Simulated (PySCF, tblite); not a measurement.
# BrGe₂H₉OSi₂: Lewis adducts, part 3 of 4

tblite 0.8.0 and PySCF 2.14.0. Atoms count from 0.

## Step 10: Geometry optimisation with GFN2-xTB

This step treats BrFGe2H9OSi2−, `F[SiH2][O][GeH2][GeH2][SiH3].[Br-]`.

What the job is given:

```
{"job": {"kind": "relax", "xc": "GFN2-xTB", "basis": "xTB"}, "charge": -1, "multiplicity": 1}
Si     2.700200     0.534200     0.715800
Ge     1.075800    -1.057800     0.011800
Ge    -0.583700    -0.545700    -1.610000
O     -1.949700     0.419400    -0.885600
Si    -2.688800     0.735300     0.516000
Br    -1.139300     1.112100     2.029400
H      3.663000    -0.136200     1.557400
H      3.390700     1.004800    -0.485800
H      2.054200     1.644600     1.412400
H      0.309600    -1.808200     1.121700
H      1.726000    -2.264500    -0.668500
H     -1.438100    -1.662500    -2.248800
H     -0.324800     0.426500    -2.745600
H     -3.433500    -0.389400     1.019000
H     -3.379400     2.019300     0.324300
F     -4.043600     0.435300    -0.565800
```

What it wrote:

```text
step      E/eV     max force
  0    -684.87355    4.282
  1    -685.53783    2.987
  2    -686.13046    2.627
  3    -686.32310    1.490
  4    -686.47274    0.628
  5    -686.49766    0.382
  6    -686.51251    0.410
  7    -686.52003    0.354
  8    -686.52897    0.279
  9    -686.53736    0.291
 10    -686.54854    0.397
 11    -686.56417    0.556
 12    -686.58246    0.504
 13    -686.59480    0.326
 14    -686.60498    0.263
 15    -686.61354    0.266
 16    -686.62384    0.291
 17    -686.64077    0.412
 18    -686.65813    0.403
 19    -686.67071    0.299
 20    -686.67692    0.154
 21    -686.67975    0.168
 22    -686.68358    0.231
 23    -686.68973    0.257
 24    -686.69648    0.291
 25    -686.70140    0.210
 26    -686.70400    0.108
 27    -686.70578    0.108
 28    -686.70774    0.155
 29    -686.71047    0.206
 30    -686.71432    0.209
 31    -686.71923    0.198
 32    -686.72415    0.193
 33    -686.72792    0.166
 34    -686.73127    0.151
 35    -686.73534    0.136
 36    -686.74048    0.194
 37    -686.74511    0.222
 38    -686.74949    0.233
 39    -686.75327    0.166
 40    -686.75781    0.168
 41    -686.76042    0.168
 42    -686.76212    0.155
 43    -686.76337    0.100
 44    -686.76483    0.094
 45    -686.76643    0.097
 46    -686.76794    0.139
 47    -686.76927    0.141
 48    -686.77081    0.105
 49    -686.77292    0.123
 50    -686.77544    0.140
 51    -686.77765    0.116
 52    -686.77901    0.074
 53    -686.77977    0.066
 54    -686.78055    0.076
 55    -686.78195    0.120
 56    -686.78373    0.147
 57    -686.78567    0.119
 58    -686.78711    0.080
 59    -686.78801    0.064
 60    -686.78888    0.084
 61    -686.79009    0.117
 62    -686.79161    0.133
 63    -686.79293    0.103
 64    -686.79361    0.051
 65    -686.79393    0.036
 66    -686.79425    0.050
 67    -686.79480    0.072
 68    -686.79559    0.075
 69    -686.79633    0.062
 70    -686.79675    0.043
 71    -686.79697    0.040
 72    -686.79721    0.053
 73    -686.79757    0.066
 74    -686.79800    0.076
 75    -686.79837    0.058
 76    -686.79858    0.033
 77    -686.79871    0.027
 78    -686.79883    0.031
 79    -686.79899    0.043
 80    -686.79915    0.038
 81    -686.79928    0.036
 82    -686.79937    0.020
 83    -686.79942    0.015
 84    -686.79945    0.015
 85    -686.79950    0.017
 86    -686.79956    0.019
 87    -686.79967    0.023
 88    -686.79980    0.028
 89    -686.79993    0.026
 90    -686.80003    0.022
 91    -686.80013    0.020
 92    -686.80023    0.024
 93    -686.80035    0.024
 94    -686.80050    0.036
 95    -686.80072    0.048
 96    -686.80100    0.048
 97    -686.80128    0.034
 98    -686.80147    0.036
 99    -686.80159    0.036
100    -686.80174    0.042
101    -686.80202    0.057
102    -686.80261    0.070
103    -686.80333    0.084
104    -686.80392    0.044
105    -686.80422    0.050
106    -686.80453    0.041
107    -686.80478    0.037
108    -686.80552    0.043
109    -686.80593    0.041
110    -686.80646    0.042
111    -686.80718    0.035
112    -686.80748    0.059
113    -686.80789    0.044
114    -686.80840    0.042
115    -686.80860    0.045
116    -686.80895    0.059
117    -686.80944    0.062
118    -686.81017    0.064
119    -686.81087    0.053
120    -686.81132    0.031
121    -686.81149    0.026
122    -686.81158    0.028
123    -686.81179    0.035
124    -686.81229    0.040
125    -686.81350    0.085
126    -686.81434    0.085
127    -686.81498    0.073
128    -686.81566    0.053
129    -686.81625    0.058
130    -686.81683    0.063
131    -686.81760    0.066
132    -686.81859    0.070
133    -686.81946    0.065
134    -686.82021    0.050
135    -686.82080    0.061
136    -686.82134    0.069
137    -686.82207    0.072
138    -686.82288    0.058
139    -686.82331    0.038
140    -686.82365    0.050
141    -686.82416    0.056
142    -686.82495    0.094
143    -686.82605    0.103
144    -686.82761    0.096
145    -686.82763    0.172
146    -686.83027    0.094
147    -686.83145    0.083
148    -686.82688    0.325
149    -686.83440    0.116
150    -686.83574    0.070
151    -686.83714    0.238
152    -686.83920    0.085
153    -686.84103    0.094
154    -686.84380    0.314
155    -686.84976    0.116
156    -686.85475    0.130
157    -686.85144    0.416
158    -686.86245    0.117
159    -686.86642    0.119
160    -686.86630    0.254
161    -686.87546    0.121
162    -686.87739    0.088
163    -686.87897    0.117
164    -686.88059    0.079
165    -686.88180    0.099
166    -686.88364    0.110
167    -686.88477    0.119
168    -686.88586    0.081
169    -686.88700    0.059
170    -686.88779    0.075
171    -686.88854    0.087
172    -686.88952    0.076
173    -686.89087    0.082
174    -686.89286    0.107
175    -686.89538    0.167
176    -686.89860    0.235
177    -686.90321    0.268
178    -686.90889    0.212
179    -686.91450    0.203
180    -686.91835    0.198
181    -686.91559    0.447
182    -686.92314    0.120
183    -686.92472    0.101
184    -686.92756    0.162
185    -686.92891    0.152
186    -686.93079    0.091
187    -686.93263    0.082
188    -686.93383    0.079
189    -686.93541    0.133
190    -686.93679    0.127
191    -686.93813    0.086
192    -686.93914    0.064
193    -686.93988    0.076
194    -686.94046    0.066
195    -686.94114    0.045
196    -686.94161    0.042
197    -686.94190    0.043
198    -686.94211    0.035
199    -686.94232    0.031
200    -686.94255    0.028
201    -686.94276    0.034
202    -686.94293    0.031
203    -686.94307    0.028
204    -686.94322    0.022
205    -686.94337    0.025
206    -686.94351    0.025
207    -686.94362    0.017
208    -686.94371    0.020
209    -686.94380    0.021
210    -686.94388    0.023
211    -686.94398    0.022
212    -686.94409    0.033
213    -686.94421    0.036
214    -686.94432    0.029
215    -686.94443    0.022
216    -686.94452    0.020
217    -686.94461    0.020
218    -686.94469    0.018
219    -686.94475    0.016
220    -686.94479    0.015
221    -686.94484    0.021
222    -686.94488    0.027
223    -686.94494    0.023
224    -686.94499    0.013
225    -686.94502    0.011
226    -686.94505    0.011
227    -686.94509    0.013
228    -686.94512    0.016
229    -686.94516    0.015
230    -686.94520    0.016
231    -686.94525    0.017
232    -686.94530    0.015
233    -686.94534    0.012
234    -686.94536    0.012
235    -686.94538    0.012
236    -686.94540    0.010
237    -686.94543    0.011
238    -686.94546    0.014
239    -686.94549    0.013
240    -686.94552    0.007
```

Along the way: (not every step is listed)

```csv
step,energy from step 0 (eV),largest force (eV/Å)
0,0.0000,4.2820
1,-0.6643,2.9866
2,-1.2569,2.6267
3,-1.4495,1.4899
4,-1.5992,0.6280
5,-1.6241,0.3819
6,-1.6390,0.4102
7,-1.6465,0.3537
8,-1.6554,0.2792
30,-1.8408,0.2086
52,-1.9055,0.0742
74,-1.9244,0.0760
96,-1.9275,0.0479
118,-1.9366,0.0638
140,-1.9501,0.0503
162,-2.0038,0.0880
184,-2.0540,0.1619
206,-2.0700,0.0252
228,-2.0716,0.0160
235,-2.0718,0.0124
236,-2.0718,0.0102
237,-2.0719,0.0112
238,-2.0719,0.0136
239,-2.0719,0.0130
240,-2.0720,0.0075
```

Close pairs (by a distance rule), those that changed most:

```csv
bond,before (Å),after (Å),change (Å)
Si4–Br5,2.198,3.634,+1.436
Ge1–Br5,3.699,2.894,-0.806
Si4–F15,1.759,1.625,-0.135
Ge1–H10,1.530,1.607,+0.076
Si0–Ge1,2.381,2.329,-0.052
Ge2–O3,1.823,1.797,-0.025
O3–Si4,1.616,1.595,-0.021
Si4–H14,1.470,1.450,-0.020
```

The end geometry stands in the next job.

## Step 11: Vibrational analysis with GFN2-xTB

What the job is given:

```
{"job": {"kind": "ir", "xc": "GFN2-xTB", "basis": "xTB"}, "charge": -1, "multiplicity": 1}
Si     2.775991     0.231680     0.767891
Ge     0.793385    -0.810064     0.128258
Ge    -0.621124     0.097606    -1.559029
O     -2.362873    -0.096483    -1.159917
Si    -3.230424     0.175155     0.150339
Br    -0.117232     1.702066     1.239336
H      2.839028     0.480289     2.204122
H      3.922304    -0.650470     0.463370
H      3.027575     1.467741     0.029268
H     -0.071601    -1.399060     1.239434
H      1.204646    -2.217359    -0.528947
H     -0.674535    -0.606188    -2.949411
H     -0.552856     1.575822    -1.970852
H     -2.826966    -0.628971     1.293525
H     -3.481396     1.584800     0.381216
F     -4.685158    -0.439272    -0.231001
```

What it wrote:

```text
mode    cm-1     km/mol
  1      27.3      0.98
  2      33.2      0.24
  3      45.8      0.45
  4      59.3      3.12
  5      62.1      0.25
  6      73.0      3.45
  7      96.0      1.13
  8     129.4      8.55
  9     148.9      3.48
 10     163.3      0.14
 11     191.7     26.99
 12     242.0      6.69
 13     376.9     13.82
 14     378.9     13.32
 15     405.5     86.52
 16     442.3    125.36
 17     474.9     22.25
 18     480.6     22.39
 19     556.0    156.50
 20     564.2    375.81
 21     596.6    195.26
 22     631.8    447.27
 23     636.6     54.08
 24     682.7     79.16
 25     757.8     72.59
 26     763.9    181.73
 27     773.0    375.76
 28     791.7    347.46
 29     803.5    356.28
 30     822.3     72.15
 31     842.2    525.80
 32     905.0    325.91
 33    1005.9    374.58
 34    1356.0    962.34
 35    1566.6    901.63
 36    1727.7    878.09
 37    1771.2    539.13
 38    2111.1    625.60
 39    2254.6    211.06
 40    2283.7    257.74
 41    2307.5    270.78
 42    2356.8    165.91
ZPE 195.586  H(298)-E 237.252  G(298)-E 84.211 kJ/mol  S 513.30 J/(mol K)
```

The strongest bands and the atoms that carry them (share of the mass-weighted mode):

```csv
cm⁻¹,km/mol,atoms
564,375.8,"H9 45 %, H13 15 %, H14 13 %"
632,447.3,"H11 45 %, H10 43 %"
842,525.8,"H12 50 %, H11 41 %"
1356,962.3,H10 98 %
1567,901.6,H11 89 %
1728,878.1,H12 87 %
1771,539.1,H9 95 %
2111,625.6,H7 97 %
```

## Step 12: Single point (BrFGe₂H₉OSi₂−): M06-2X/ma-def2-SVP

Geometry: GFN2-xTB.

Settings changed since step 11:

```diff
@@ -1,2 +1,2 @@
-{"job": {"kind": "ir", "xc": "GFN2-xTB", "basis": "xTB"}, "charge": -1, "multiplicity": 1}
+{"job": {"kind": "sp", "xc": "M06-2X", "basis": "ma-def2-SVP", "grid": 3}, "charge": -1, "multiplicity": 1}
 Si     2.775991     0.231680     0.767891
```

What it wrote:

```text
coarse grid: 67720 points
cycle   1  E = -7486.5164271271  dE = -2.094e+00  |g| = 8.154e-01  |ddm| = 4.259e+00
cycle   2  E = -7486.4560668096  dE =  6.036e-02  |g| = 1.052e+00  |ddm| = 2.060e+00
cycle   3  E = -7486.6589530710  dE = -2.029e-01  |g| = 9.973e-02  |ddm| = 9.324e-01
cycle   4  E = -7486.6608353095  dE = -1.882e-03  |g| = 5.256e-02  |ddm| = 1.733e-01
cycle   5  E = -7486.6613230329  dE = -4.877e-04  |g| = 8.982e-03  |ddm| = 6.121e-02
cycle   6  E = -7486.6613430929  dE = -2.006e-05  |g| = 4.469e-03  |ddm| = 2.192e-02
cycle   7  E = -7486.6613465631  dE = -3.470e-06  |g| = 6.822e-04  |ddm| = 5.031e-03
final grid: 216680 points
cycle   8  E = -7486.6587447124  dE = -5.745e-06  |g| = 1.491e-03  |ddm| = 1.662e-02
cycle   9  E = -7486.6587448240  dE = -1.117e-07  |g| = 1.577e-03  |ddm| = 3.495e-03
cycle  10  E = -7486.6587452297  dE = -4.057e-07  |g| = 1.524e-04  |ddm| = 1.192e-03
cycle  11  E = -7486.6587452373  dE = -7.534e-09  |g| = 1.052e-04  |ddm| = 4.458e-04
cycle  12  E = -7486.6587452397  dE = -2.423e-09  |g| = 2.766e-05  |ddm| = 1.605e-04
converged SCF energy = -7486.6587452397
```

Run time: 71 s. Hardware: 1 thread of Intel Xeon at 2.70GHz, shared host; peak memory 0.85 GiB.

## Step 13: Relaxing the molecule with GFN2-xTB

This step treats BrGe2H12NOSi2, `N.[SiH3][GeH2][GeH2][O][SiH2]Br`.

What the job is given:

```
{"job": {"kind": "relax", "xc": "GFN2-xTB", "basis": "xTB"}, "charge": 0, "multiplicity": 1}
Si     2.700200     0.534200     0.715800
Ge     1.075800    -1.057800     0.011800
Ge    -0.583700    -0.545700    -1.610000
O     -1.949700     0.419400    -0.885600
Si    -2.688800     0.735300     0.516000
Br    -1.139300     1.112100     2.029400
H      3.663000    -0.136200     1.557400
H      3.390700     1.004800    -0.485800
H      2.054200     1.644600     1.412400
H      0.309600    -1.808200     1.121700
H      1.726000    -2.264500    -0.668500
H     -1.438100    -1.662500    -2.248800
H     -0.324800     0.426500    -2.745600
H     -3.433500    -0.389400     1.019000
H     -3.379400     2.019300     0.324300
N     -4.156200     0.409900    -0.656700
H     -4.734500    -0.337100    -0.331500
H     -4.735900     1.218700    -0.782600
H     -3.826600     0.152300    -1.591900
```

What it wrote:

```text
step      E/eV     max force
  0    -669.13530    3.603
  1    -669.47565    1.954
  2    -669.89511    0.967
  3    -670.01674    0.763
  4    -670.12303    0.732
  5    -670.19773    0.695
  6    -670.25632    0.573
  7    -670.30037    0.589
  8    -670.32914    0.523
  9    -670.35210    0.519
 10    -670.37021    0.467
 11    -670.38363    0.333
 12    -670.40467    0.422
 13    -670.42115    0.317
 14    -670.42878    0.178
 15    -670.43200    0.150
 16    -670.43444    0.182
 17    -670.43695    0.173
 18    -670.43987    0.190
 19    -670.44264    0.180
 20    -670.44444    0.113
 21    -670.44537    0.080
 22    -670.44600    0.069
 23    -670.44667    0.079
 24    -670.44755    0.089
 25    -670.44864    0.107
 26    -670.44984    0.127
 27    -670.45110    0.118
 28    -670.45235    0.085
 29    -670.45342    0.082
 30    -670.45428    0.084
 31    -670.45503    0.070
 32    -670.45580    0.071
 33    -670.45656    0.066
 34    -670.45712    0.050
 35    -670.45745    0.039
 36    -670.45772    0.045
 37    -670.45804    0.048
 38    -670.45842    0.047
 39    -670.45877    0.040
 40    -670.45904    0.046
 41    -670.45930    0.042
 42    -670.45958    0.041
 43    -670.45986    0.044
 44    -670.46005    0.034
 45    -670.46017    0.021
 46    -670.46028    0.022
 47    -670.46040    0.029
 48    -670.46050    0.028
 49    -670.46058    0.020
 50    -670.46065    0.019
 51    -670.46074    0.029
 52    -670.46084    0.034
 53    -670.46095    0.031
 54    -670.46104    0.019
 55    -670.46111    0.017
 56    -670.46117    0.022
 57    -670.46122    0.023
 58    -670.46127    0.017
 59    -670.46133    0.021
 60    -670.46139    0.018
 61    -670.46144    0.024
 62    -670.46149    0.021
 63    -670.46153    0.012
 64    -670.46156    0.013
 65    -670.46160    0.016
 66    -670.46165    0.024
 67    -670.46173    0.025
 68    -670.46182    0.020
 69    -670.46189    0.017
 70    -670.46193    0.013
 71    -670.46196    0.011
 72    -670.46199    0.011
 73    -670.46201    0.013
 74    -670.46205    0.014
 75    -670.46210    0.020
 76    -670.46217    0.025
 77    -670.46226    0.024
 78    -670.46233    0.023
 79    -670.46236    0.015
 80    -670.46238    0.012
 81    -670.46241    0.014
 82    -670.46244    0.017
 83    -670.46249    0.024
 84    -670.46255    0.021
 85    -670.46259    0.012
 86    -670.46261    0.011
 87    -670.46263    0.011
 88    -670.46266    0.013
 89    -670.46270    0.018
 90    -670.46277    0.023
 91    -670.46287    0.032
 92    -670.46298    0.033
 93    -670.46309    0.028
 94    -670.46320    0.022
 95    -670.46333    0.025
 96    -670.46348    0.029
 97    -670.46363    0.031
 98    -670.46379    0.033
 99    -670.46400    0.041
100    -670.46432    0.047
101    -670.46469    0.036
102    -670.46494    0.030
103    -670.46485    0.042
104    -670.46508    0.023
105    -670.46513    0.021
106    -670.46537    0.016
107    -670.46559    0.028
108    -670.46576    0.026
109    -670.46584    0.020
110    -670.46589    0.020
111    -670.46595    0.024
112    -670.46604    0.032
113    -670.46630    0.045
114    -670.46650    0.040
115    -670.46670    0.021
116    -670.46678    0.023
117    -670.46683    0.017
118    -670.46687    0.016
119    -670.46700    0.017
120    -670.46712    0.017
121    -670.46726    0.022
122    -670.46736    0.025
123    -670.46745    0.025
124    -670.46757    0.022
125    -670.46773    0.023
126    -670.46787    0.023
127    -670.46795    0.027
128    -670.46800    0.015
129    -670.46804    0.016
130    -670.46809    0.019
131    -670.46815    0.022
132    -670.46823    0.025
133    -670.46832    0.023
134    -670.46843    0.028
135    -670.46855    0.034
136    -670.46867    0.037
137    -670.46882    0.036
138    -670.46900    0.047
139    -670.46919    0.048
140    -670.46934    0.041
141    -670.46948    0.031
142    -670.46958    0.021
143    -670.46966    0.016
144    -670.46970    0.018
145    -670.46982    0.027
146    -670.46996    0.028
147    -670.47012    0.023
148    -670.47026    0.024
149    -670.47037    0.028
150    -670.47045    0.027
151    -670.47056    0.025
152    -670.47069    0.024
153    -670.47079    0.020
154    -670.47091    0.022
155    -670.47103    0.026
156    -670.47114    0.026
157    -670.47126    0.026
158    -670.47134    0.026
159    -670.47145    0.023
160    -670.47151    0.018
161    -670.47157    0.013
162    -670.47160    0.013
163    -670.47167    0.016
164    -670.47172    0.018
165    -670.47179    0.020
166    -670.47186    0.020
167    -670.47193    0.018
168    -670.47197    0.014
169    -670.47201    0.015
170    -670.47203    0.016
171    -670.47206    0.014
172    -670.47209    0.013
173    -670.47212    0.016
174    -670.47215    0.012
175    -670.47218    0.011
176    -670.47220    0.009
```

Step by step: (not every step is listed)

```csv
step,energy from step 0 (eV),largest force (eV/Å)
0,0.0000,3.6030
1,-0.3403,1.9542
2,-0.7598,0.9672
3,-0.8814,0.7627
4,-0.9877,0.7323
5,-1.0624,0.6954
6,-1.1210,0.5725
7,-1.1651,0.5885
8,-1.1938,0.5231
24,-1.3122,0.0894
40,-1.3237,0.0455
56,-1.3259,0.0220
72,-1.3267,0.0107
88,-1.3274,0.0130
104,-1.3298,0.0226
120,-1.3318,0.0173
136,-1.3334,0.0375
152,-1.3354,0.0236
168,-1.3367,0.0142
171,-1.3368,0.0140
172,-1.3368,0.0132
173,-1.3368,0.0162
174,-1.3369,0.0119
175,-1.3369,0.0112
176,-1.3369,0.0093
```

Distances of close pairs at the start and the end, largest changes first:

```csv
bond,before (Å),after (Å),change (Å)
Si4–N15,1.906,2.533,+0.626
Si4–Br5,2.198,2.260,+0.061
Ge1–Ge2,2.376,2.413,+0.037
Ge2–O3,1.823,1.793,-0.030
Si0–H6,1.444,1.469,+0.025
Si4–H14,1.470,1.447,-0.024
Ge1–H9,1.543,1.521,-0.022
Si0–Ge1,2.381,2.366,-0.015
```

The next job starts from the end point, and lists it.

## Step 14: Harmonic vibrations with GFN2-xTB

What the job is given:

```
{"job": {"kind": "ir", "xc": "GFN2-xTB", "basis": "xTB"}, "charge": 0, "multiplicity": 1}
Si     2.790519     0.393070     0.849745
Ge     1.047001    -1.052792     0.166614
Ge    -0.448290    -0.442989    -1.626323
O     -1.898762     0.407851    -1.003788
Si    -2.526687     0.924383     0.376276
Br    -0.750623     1.627300     1.583473
H      4.011495    -0.422645     0.890181
H      2.973603     1.413538    -0.186067
H      2.504271     0.971913     2.153737
H      0.111975    -1.597682     1.235536
H      1.564478    -2.387735    -0.379857
H     -1.171772    -1.526375    -2.435380
H     -0.021552     0.571989    -2.689633
H     -2.990024    -0.130186     1.258820
H     -3.185659     2.193407     0.155523
N     -4.684383     0.208883    -0.740541
H     -5.019010    -0.718681    -0.512907
H     -5.464538     0.852739    -0.713803
H     -4.312875     0.189749    -1.680981
```

What it wrote:

```text
mode    cm-1     km/mol
  1     -18.4      3.01
  2      20.2      8.11
  3      21.8      1.59
  4      46.9      7.73
  5      52.7      0.97
  6      64.2      2.37
  7      85.7      2.58
  8      98.6      2.39
  9     105.8     17.06
 10     113.0     31.88
 11     138.9      3.00
 12     221.6     10.49
 13     231.6     11.43
 14     298.0     31.32
 15     302.4     15.90
 16     307.6     50.39
 17     327.8    117.72
 18     339.0     35.96
 19     348.2     14.68
 20     423.8    103.43
 21     477.2      6.88
 22     484.5     29.62
 23     560.4    110.58
 24     569.0    580.25
 25     619.5     19.96
 26     626.5    262.35
 27     678.8    224.33
 28     723.4    119.86
 29     745.3    149.18
 30     755.8    166.05
 31     780.3    130.51
 32     781.2    200.91
 33     832.7    298.39
 34     845.4    561.40
 35     898.3    157.22
 36     978.4    400.59
 37    1161.9    285.04
 38    1549.0     30.35
 39    1559.4     29.02
 40    1712.1    586.61
 41    1764.4    244.65
 42    1804.4    873.48
 43    1853.5    675.87
 44    2209.3    326.93
 45    2235.4    192.55
 46    2328.3    208.34
 47    2332.0    205.07
 48    2373.4    278.64
 49    3432.5     11.03
 50    3482.3      0.49
 51    3487.5      1.90
ZPE 288.349  H(298)-E 336.204  G(298)-E 169.899 kJ/mol  S 557.79 J/(mol K)
```

Which atoms move in the most intense modes:

```csv
cm⁻¹,km/mol,atoms
569,580.2,"H9 51 %, H13 11 %"
833,298.4,"H12 44 %, H11 41 %"
845,561.4,"H13 58 %, H14 32 %"
978,400.6,"O3 68 %, Si4 26 %"
1712,586.6,"H11 61 %, H12 36 %"
1804,873.5,"H12 61 %, H11 31 %"
1854,675.9,"H9 81 %, H10 17 %"
2209,326.9,H6 97 %
```

(Continued in part 4 of 4.)
